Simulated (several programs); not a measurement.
**Many methods on one cell: CaTiN₂ (ordering on rocksalt)**

CaTiN₂ as one 8-atom ordering (I4_1/amd) on the rocksalt lattice, relaxed with r2SCAN in the unnamed code, was computed with several methods. The symmetry is I4_1/amd (No. 141, tetragonal); a = 4.557 Å, c = 9.001 Å in the conventional setting, 11.68 Å³ an atom. Around Ca lie 6 N at 2.29–2.48 Å; around N lie 3 Ti at 2.02–2.29 Å and 3 Ca at 2.29–2.48 Å; around Ti lie 6 N at 2.02–2.29 Å. No spin polarisation and no zero-point or thermal motion; the cell was built from a prototype and may be hypothetical.

```
Ca N Ti
1.0
    -2.27848    2.27848    4.50052
     2.27848   -2.27848    4.50052
     2.27848    2.27848   -4.50052
Ca N Ti
2 4 2
Direct
  0.75000 0.25000 0.50000
  0.00000 0.00000 0.00000
  0.47433 0.97433 0.50000
  0.72433 0.72433 0.00000
  0.02567 0.52567 0.50000
  0.27567 0.27567 0.00000
  0.25000 0.75000 0.50000
  0.50000 0.50000 0.00000
```

Gaps and times are for a single point on this cell; volume and bulk modulus come from each method's own relaxation or energy curve at fixed shape, which is too stiff where a cell has free coordinates or axes. Times are rough, from shared hosts (Arm Neoverse V2; NVIDIA H100 80GB HBM3), and each method has its own mesh and cell size. A double dagger marks a value from a curve with shape and coordinates held. PM6 (MOPAC), PM7 (MOPAC), GFN1-xTB (tblite), GFN2-xTB (tblite) treat a cluster of cells at its zone centre, which samples few k points: where these miss a band edge, the gap comes out too large for that reason alone. Gaps from k meshes are read at a limited set of points (mesh, symmetry points, PBE's band edges), so each method's own least gap may be somewhat smaller. xTB and the PM methods were fitted mostly to molecules, and can miss a solid's gap by electronvolts. Minimal bases can be far off for gaps. Times of the plane-wave rungs are withheld (a dash), since they come from other jobs, hosts and meshes; the meshes of hybrids and Hartree-Fock don't converge their gaps to the digits shown. d marks a direct gap, i an indirect one (no mark: not told apart), a dash a value that wasn't computed or didn't pass its checks.

```tsv
method	kind	gap (eV)	own volume (Å³/atom)	bulk modulus (GPa)	atoms computed	processor time
light PBE (260 eV, its own mesh)	light plane-wave	overlap 0.23	–	–	8	2.6 s
GFN1-xTB (tblite)	tight binding	0	–	–	cluster	–
GFN2-xTB (tblite)	tight binding	0.45	–	–	cluster	–
PBE	semilocal	overlap 0.21	11.82	175‡	8	–
PM6 (MOPAC)	semi-empirical	6.20	–	–	cluster	–
PM7 (MOPAC)	semi-empirical	3.48	–	–	cluster	–
r2SCAN	semilocal	overlap 0.04	11.68	189‡	8	–
PBE/SZV (CP2K)	small basis	overlap 0.19	12.67‡	156‡	8	–
PBE/DZVP (CP2K)	small basis	overlap 0.23	11.88‡	173‡	8	–
HSE06	hybrid	0.39 d	–	–	8	–
```

Against HSE06 (0.39 eV) and with closed or daggered gaps left aside, the nearest gap at the points sampled is that of GFN2-xTB (tblite) (+0.06 eV) and the farthest that of PM6 (MOPAC) (+5.81 eV). HSE06 is only a yardstick of convenience, and nearness to it can be luck.

Volumes against r2SCAN's: PBE +1.2 %.

With PBE and r2SCAN the bands overlap or touch, or nearly. Semilocal functionals can close a real gap, so this doesn't show a metal; small gaps of other methods may in turn close between the points read or with spin-orbit coupling, and the solid may be a semimetal.
